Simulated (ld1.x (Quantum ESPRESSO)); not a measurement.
# Zn: generating and testing an ultrasoft potential

Task: generate the file, and judge it by its errors in other configurations, its logarithmic derivatives, its ghosts and its cutoff.

Method: ld1.x (Quantum ESPRESSO) 7.5, PBE, scalar-relativistic.

## (1) Starting point

The settings as typed:

```
element                 : zinc (Zn, Z = 30)
type                    : ultrasoft
frozen core             : [Ne]
valence charge          : 20
reference configuration : 3s2 3p6 3d10 4s2 4p0
partial waves           : 3s (bound): rcut 1.00, rcutus 1.35 bohr; 4s (bound): rcut 1.00, rcutus 1.35 bohr; 3p (bound): rcut 1.05, rcutus 1.35 bohr; 4p (bound, empty): rcut 1.05, rcutus 1.35 bohr; 3d (bound): rcut 0.70, rcutus 0.80 bohr; 3d channel at -0.4 Ry: rcut 0.70, rcutus 0.80 bohr
local potential         : all-electron potential smoothed inside 0.80 bohr (lloc = -1)
core correction         : not asked for
augmentation charge     : PSQ, inside the norm-conserving radii
```

## (2) The generation run

Contents of Zn.in:

```
 &input
   title='Zn', zed=30., rel=1, dft='PBE', iswitch=3,
   config='[Ar] 3d10 4s2 4p0',
   nld=3, rlderiv=1.50, eminld=-11.0, emaxld=5.0, deld=0.04
 /
 &inputp
   pseudotype=3, tm=.true., lloc=-1, rcloc=0.80,
   nlcc=.false.,
   which_augfun='PSQ', rmatch_augfun_nc=.true.,
   file_pseudopw='Zn.UPF', file_wfcaegen='ae.wfc', file_wfcncgen='nc.wfc', file_beta='beta', file_chi='chi', file_wfcusgen='us.wfc'
 /
6
3S  1  0   2.00   0.00  1.00  1.35  0.0
4S  2  0   2.00   0.00  1.00  1.35  0.0
3P  2  1   6.00   0.00  1.05  1.35  0.0
4P  3  1   0.00   0.00  1.05  1.35  0.0
3D  3  2  10.00   0.00  0.70  0.80  0.0
3D  3  2   0.00  -0.40  0.70  0.80  0.0
 &test
   configts(1)='3s2 3p6 3d10 4s2 4p0'
 /
```

On the command line:

```sh
$ ld1.x < Zn.in > Zn.out
```

What the program wrote to Zn.out (without the banner and most projector matrices):

```text
     Program LD1 v.7.5
     --------------------------- All-electron run ----------------------------

     Zn
     scalar relativistic calculation

     atomic number is 30.00
     dft =PBE   lsd =0 sic =0 latt =0  beta=0.20 tr2=1.0E-14
     Exchange-correlation= PBE
                           (   1   4   3   4   0   0   0)
     mesh =1201 r(mesh) =  99.36527 a.u. xmin = -7.00 dx = 0.01250
     1 Ry =  13.60569312 eV, c = 137.03599908

     n l     nl                  e(Ry)          e(Ha)          e(eV)
     1 0     1S 1( 2.00)      -700.1289      -350.0645     -9525.7391
     2 0     2S 1( 2.00)       -85.1358       -42.5679     -1158.3320
     2 1     2P 1( 6.00)       -73.7947       -36.8974     -1004.0284
     3 0     3S 1( 2.00)        -9.4984        -4.7492      -129.2320
     3 1     3P 1( 6.00)        -6.1299        -3.0650       -83.4022
     3 2     3D 1(10.00)        -0.7453        -0.3726       -10.1401
     4 0     4S 1( 2.00)        -0.4394        -0.2197        -5.9784
     4 1     4P 1( 0.00)        -0.0820        -0.0410        -1.1157

     final scf error:  2.0E-15 reached in  27 iterations

     Etot =   -3592.040867 Ry,   -1796.020433 Ha,  -48872.205716 eV

     Ekin =    3649.231452 Ry,    1824.615726 Ha,   49650.323265 eV
     Encl =   -8655.752198 Ry,   -4327.876099 Ha, -117767.508157 eV
     Eh   =    1557.506062 Ry,     778.753031 Ha,   21190.949512 eV
     Exc  =    -143.026182 Ry,     -71.513091 Ha,   -1945.970336 eV

     normalization and overlap integrals

     s(1S/1S) =  1.000000  <r> =   0.0503  <r2> =    0.0034  r(max) =   0.0329
     s(2S/2S) =  1.000000  <r> =   0.2262  <r2> =    0.0604  r(max) =   0.1894
     s(2P/2P) =  1.000000  <r> =   0.1983  <r2> =    0.0482  r(max) =   0.1513
     s(3S/3S) =  1.000000  <r> =   0.6810  <r2> =    0.5360  r(max) =   0.5908
     s(3P/3P) =  1.000000  <r> =   0.7133  <r2> =    0.6015  r(max) =   0.5908
     s(3D/3D) =  1.000000  <r> =   0.9115  <r2> =    1.1324  r(max) =   0.5691
     s(4S/4S) =  1.000000  <r> =   2.6547  <r2> =    8.2934  r(max) =   2.0882
     s(4P/4P) =  1.000000  <r> =   4.3426  <r2> =   23.2889  r(max) =   3.0765

     ------------------------ End of All-electron run ------------------------

     --------------------- Generating US pseudopotential ---------------------

      Generating local potential from pseudized AE potential:
      Matching radius rcloc =   0.8000

      Local pseudo, rcloc= 0.798 Estimated cut-off energy=    39.08 Ry
      Wfc-us  3S rcutus= 1.348  Estimated cut-off energy=    30.99 Ry
      Wfc-us  4S rcutus= 1.348  Estimated cut-off energy=    63.96 Ry
      Wfc-us  3P rcutus= 1.348  Estimated cut-off energy=    47.29 Ry
      Wfc-us  4P rcutus= 1.348  Estimated cut-off energy=    89.58 Ry
      Wfc-us  3D rcutus= 0.798  Estimated cut-off energy=   178.10 Ry
      Wfc-us  3D rcutus= 0.798  Estimated cut-off energy=   179.25 Ry

     Q pseudized with Bessel functions
     Expected ecutrho=     780.9027 due to l1=  2   l2=  2

     ------------------- End of pseudopotential generation -------------------

     [... the all-electron block is printed once more ...]


     Computing logarithmic derivative in   1.49941
     Computing logarithmic derivative in   1.49941
     Computing the partial wave expansion
     R is outside the sphere for l=    0 j= 0.00
     R is outside the sphere for l=    0 j= 0.00
     R is outside the sphere for l=    1 j= 0.00
     R is outside the sphere for l=    1 j= 0.00
     R is outside the sphere for l=    2 j= 0.00
     R is outside the sphere for l=    2 j= 0.00

     ---------------------- Testing the pseudopotential ----------------------

     Zn
     scalar relativistic calculation

     atomic number is 30.00   valence charge is 20.00
     dft =PBE   lsd =0 sic =0 latt =0  beta=0.20 tr2=1.0E-14
     mesh =1201 r(mesh) =  99.36527 xmin = -7.00 dx = 0.01250

     n l     nl             e AE (Ry)        e PS (Ry)    De AE-PS (Ry)
     1 0     3S   1( 2.00)       -9.49837       -9.49829       -0.00008
     2 1     3P   1( 6.00)       -6.12995       -6.12987       -0.00007
     3 2     3D   1(10.00)       -0.74529       -0.74523       -0.00005
     2 0     4S   1( 2.00)       -0.43941       -0.43940       -0.00001
     3 1     4P   1( 0.00)       -0.08200       -0.08200       -0.00000

     eps = 6.0E-15  iter =  6

     Etot =   -3592.040867 Ry,   -1796.020433 Ha,  -48872.205716 eV
     Etotps =  -457.733297 Ry,    -228.866648 Ha,   -6227.778767 eV

     Ekin =     179.593176 Ry,      89.796588 Ha,    2443.489643 eV
     Encl =   -1099.779210 Ry,    -549.889605 Ha,  -14963.258428 eV
     Ehrt =     406.378107 Ry,     203.189053 Ha,    5529.055815 eV
     Ecxc =     -41.632407 Ry,     -20.816203 Ha,    -566.437750 eV
     Epseu=      97.707036 Ry,      48.853518 Ha,    1329.371953 eV

     ---------------------- End of pseudopotential test ----------------------
```

Wall time 1.9 s (1 thread of Neoverse-V1, shared host). This counts the later configuration tests of the new file too.

Partial waves on a coarse radial grid (AE all-electron, PS pseudo):

```tsv
r (bohr)	3s AE	3s PS	3d AE	3d PS
0.068	-0.0404	0.2083	0.0509	0.0070
0.135	-0.6909	0.4058	0.2258	0.0512
0.202	-0.5750	0.5885	0.4517	0.1551
0.270	-0.0578	0.7522	0.6649	0.3209
0.338	0.5009	0.8888	0.8309	0.5235
0.405	0.9307	0.9931	0.9426	0.7218
0.473	1.2047	1.0658	1.0080	0.8845
0.540	1.3315	1.1046	1.0341	0.9842
0.608	1.3510	1.1117	1.0316	1.0214
0.675	1.2983	1.0896	1.0096	1.0105
0.742	1.2031	1.0426	0.9748	0.9753
0.810	1.0846	0.9744	0.9317	0.9317
0.878	0.9588	0.8912	0.8843	0.8843
0.945	0.8371	0.8002	0.8360	0.8360
1.013	0.7211	0.7043	0.7869	0.7869
1.080	0.6172	0.6111	0.7396	0.7396
1.148	0.5233	0.5220	0.6933	0.6933
1.215	0.4423	0.4422	0.6498	0.6498
1.283	0.3711	0.3711	0.6079	0.6079
1.350	0.3110	0.3110	0.5690	0.5690
1.418	0.2590	0.2590	0.5320	0.5320
1.485	0.2158	0.2158	0.4978	0.4978
1.553	0.1789	0.1789	0.4654	0.4654
1.620	0.1484	0.1484	0.4355	0.4355
1.688	0.1225	0.1225	0.4073	0.4073
1.755	0.1013	0.1013	0.3813	0.3813
```

## (3) Testing the new file in other configurations

Contents of Zn.test.in:

```
 &input
   title='Zn', zed=30., rel=1, dft='PBE', iswitch=2,
   config='[Ar] 3d10 4s2 4p0'
 /
 &test
   file_pseudo='Zn.UPF', nconf=8,
   configts(1)='3s2 3p6 3d10 4s2 4p0',
   configts(2)='3s2 3p6 3d10 4s1 4p0',
   configts(3)='3s2 3p6 3d10 4s0 4p0',
   configts(4)='3s2 3p6 3d9 4s0 4p0',
   configts(5)='3s2 3p6 3d9 4s2 4p0',
   configts(6)='3s2 3p6 3d9 4s2 4p1',
   configts(7)='3s1 3p6 3d10 4s2 4p0',
   configts(8)='3s2 3p6 3d10 4s1 4p1'
 /
```

On the command line:

```sh
$ ld1.x < Zn.test.in > Zn.test.out
```

Zn.test.out, the pseudopotential blocks, each with the warnings that came before it:

```text
     ---------------------- Testing the pseudopotential ----------------------

     Zn
     scalar relativistic calculation

     atomic number is 30.00   valence charge is 20.00
     dft =PBE   lsd =0 sic =0 latt =0  beta=0.20 tr2=1.0E-14
     mesh =1201 r(mesh) =  99.36527 xmin = -7.00 dx = 0.01250

     n l     nl             e AE (Ry)        e PS (Ry)    De AE-PS (Ry)
     1 0     3S   1( 2.00)       -9.49837       -9.49829       -0.00008
     2 1     3P   1( 6.00)       -6.12995       -6.12987       -0.00007
     3 2     3D   1(10.00)       -0.74529       -0.74523       -0.00005
     2 0     4S   1( 2.00)       -0.43941       -0.43940       -0.00001
     3 1     4P   1( 0.00)       -0.08200       -0.08200       -0.00000

     eps = 6.0E-15  iter =  6

     Etot =   -3592.040867 Ry,   -1796.020433 Ha,  -48872.205716 eV
     Etotps =  -457.733297 Ry,    -228.866648 Ha,   -6227.778767 eV

     Ekin =     179.593176 Ry,      89.796588 Ha,    2443.489643 eV
     Encl =   -1099.779210 Ry,    -549.889605 Ha,  -14963.258428 eV
     Ehrt =     406.378107 Ry,     203.189053 Ha,    5529.055816 eV
     Ecxc =     -41.632407 Ry,     -20.816203 Ha,    -566.437750 eV
     Epseu=      97.707036 Ry,      48.853518 Ha,    1329.371953 eV

     ---------------------- End of pseudopotential test ----------------------

     ---------------------- Testing the pseudopotential ----------------------

     Zn
     [...]
     n l     nl             e AE (Ry)        e PS (Ry)    De AE-PS (Ry)
     1 0     3S   1( 2.00)      -10.20896      -10.19677       -0.01218  !
     2 1     3P   1( 6.00)       -6.84159       -6.83028       -0.01131  !
     3 2     3D   1(10.00)       -1.45234       -1.44422       -0.00812  !
     2 0     4S   1( 1.00)       -1.02881       -1.03046        0.00166
     3 1     4P   1( 0.00)       -0.57164       -0.57497        0.00333

     eps = 2.9E-15  iter = 14

     Etot =   -3591.314101 Ry,   -1795.657050 Ha,  -48862.317563 eV
     Etotps =  -457.005644 Ry,    -228.502822 Ha,   -6217.878542 eV
     dEtot_ae =       0.726766 Ry
     dEtot_ps =       0.727653 Ry,   Delta E=      -0.000887 Ry

     [...]
     ---------------------- End of pseudopotential test ----------------------

     ---------------------- Testing the pseudopotential ----------------------

     Zn
     [...]
     n l     nl             e AE (Ry)        e PS (Ry)    De AE-PS (Ry)
     1 0     3S   1( 2.00)      -11.03312      -11.00888       -0.02424  !
     2 1     3P   1( 6.00)       -7.66650       -7.64297       -0.02353  !
     3 2     3D   1(10.00)       -2.26787       -2.25140       -0.01647  !
     2 0     4S   1( 0.00)       -1.69262       -1.69610        0.00348
     3 1     4P   1( 0.00)       -1.15083       -1.16132        0.01050  !

     eps = 6.4E-15  iter = 13

     Etot =   -3589.958585 Ry,   -1794.979293 Ha,  -48843.874834 eV
     Etotps =  -455.647414 Ry,    -227.823707 Ha,   -6199.398884 eV
     dEtot_ae =       2.082281 Ry
     dEtot_ps =       2.085883 Ry,   Delta E=      -0.003601 Ry

     [...]
     ---------------------- End of pseudopotential test ----------------------

     BEWARE! Errors in PS-KS equations
     Warning: n=1, l=0 expected 0 nodes, found 1
     Warning: n=2, l=0 expected 1 nodes, found 5
     Warning: n=2, l=1 expected 0 nodes, found 1
     ---------------------- Testing the pseudopotential ----------------------

     Zn
     [...]
     n l     nl             e AE (Ry)        e PS (Ry)    De AE-PS (Ry)
     1 0     3S   1( 2.00)      -12.57409      -12.31839       -0.25569  !
     2 1     3P   1( 6.00)       -9.19206       -7.65557       -1.53649  !
     3 2     3D   1( 9.00)       -3.72772       -1.70674       -2.02098  !
     2 0     4S   1( 0.00)       -2.61361       -2.61361        0.00000
     3 1     4P   1( 0.00)       -1.95828       -1.95828        0.00000

     eps = 5.7E-17  iter = 29

     Etot =   -3586.979404 Ry,   -1793.489702 Ha,  -48803.341013 eV
     Etotps =   -85.930886 Ry,     -42.965443 Ha,   -1169.149264 eV
     dEtot_ae =       5.061462 Ry
     dEtot_ps =     371.802411 Ry,   Delta E=    -366.740948 Ry

     [...]
     ---------------------- End of pseudopotential test ----------------------
```

5 tests gave no usable energy difference (3s2 3p6 3d9 4s0 4p0; 3s2 3p6 3d9 4s2 4p0; 3s2 3p6 3d9 4s2 4p1; 3s1 3p6 3d10 4s2 4p0; others); the test run stopped with "negative rho".

The tests as a table, with energies relative to 3s2 3p6 3d10 4s2 4p0.

```tsv
valence configuration	charge	ΔE all-electron (eV)	error AE − PS (meV)
3s2 3p6 3d10 4s1 4p0	+1	9.888	-12
3s2 3p6 3d10 4s0 4p0	+2	28.331	-49
```

## (4) Does it scatter like the atom?

Taken from the files of the generation run. The phase is arctan(r·u′/u) with u = r·R, unwrapped, with energies in Ry. A pole is an energy at which the radial function vanishes at the test radius. The pseudo phase is shifted by a multiple of π to meet the all-electron one at the reference energy. Levels narrower than the energy grid can be missing from the poles. Left out: s, p, where the overlap operator is not positive , so their phases aren't trusted. The last column is the largest difference on the grid between −1 and +1 Ry.

| channel | radius (bohr) | reference (Ry) | poles AE | poles PS | window around the reference with phases within 0.05 rad (Ry) | largest difference near zero (rad) |
| --- | --- | --- | --- | --- | --- | --- |
| d | 1.50 | -0.75 | 0.09 | 0.09 | the whole range | 0.000 |

Phases (rad) along the scan:

```tsv
E (Ry)	d AE	d PS
-11.00	1.373	1.373
-10.52	1.369	1.369
-10.04	1.364	1.364
-9.56	1.359	1.359
-9.08	1.353	1.353
-8.60	1.347	1.347
-8.12	1.341	1.340
-7.64	1.333	1.333
-7.16	1.325	1.325
-6.68	1.316	1.316
-6.20	1.306	1.306
-5.72	1.294	1.294
-5.24	1.280	1.280
-4.76	1.264	1.264
-4.28	1.244	1.244
-3.80	1.219	1.219
-3.32	1.185	1.185
-2.84	1.137	1.137
-2.36	1.060	1.060
-1.88	0.911	0.911
-1.40	0.516	0.515
-0.92	-0.614	-0.614
-0.44	-1.325	-1.325
0.04	-1.555	-1.555
0.52	-1.665	-1.666
1.00	-1.736	-1.737
1.48	-1.791	-1.792
1.96	-1.841	-1.842
2.44	-1.890	-1.892
2.92	-1.944	-1.946
3.40	-2.006	-2.009
3.88	-2.083	-2.087
4.36	-2.183	-2.190
4.84	-2.321	-2.332
```

## (5) Plane-wave convergence, by spherical Bessel functions

This step uses the generator's waves and projectors in a separate script. Basis: spherical Bessel functions vanishing at 20 bohr, q² up to the cutoff; potential fixed at the reference.

No cutoffs are read. The overlap operator is not positive in s, p (lowest eigenvalue -1.418), so the test is not defined there. The ghost test is not conclusive.

## (6) Outcome

| quantity | value |
| --- | --- |
| cutoffs | not determined |
| bound ghosts | not determined |
| largest test error (AE − PS) | -49 meV, for 3s2 3p6 3d10 4s0 4p0 (5 tests unsolved) |
| largest phase difference near zero energy, channels read | 0.000 rad |
| lowest eigenvalue of the overlap (Bessel basis) | -1.418 (p) |
| density cutoff estimated by the generator | 781 Ry |

What this shows: The overlap operator is not positive definite in s, p, so a plane-wave run would break down once the basis is large enough. By total energies transferability is fair where solved: the largest error is 49 meV on 28.3 eV, for 3s2 3p6 3d10 4s0 4p0. The test run broke off, so later configurations gave nothing; the verdict rests on few tests. No cutoffs are read. Ghosts could not be judged. Near zero energy the phases of the channels with partial waves that could be evaluated agree within 0.001 rad. These are tests on the free atom; a crystal test is still owed.
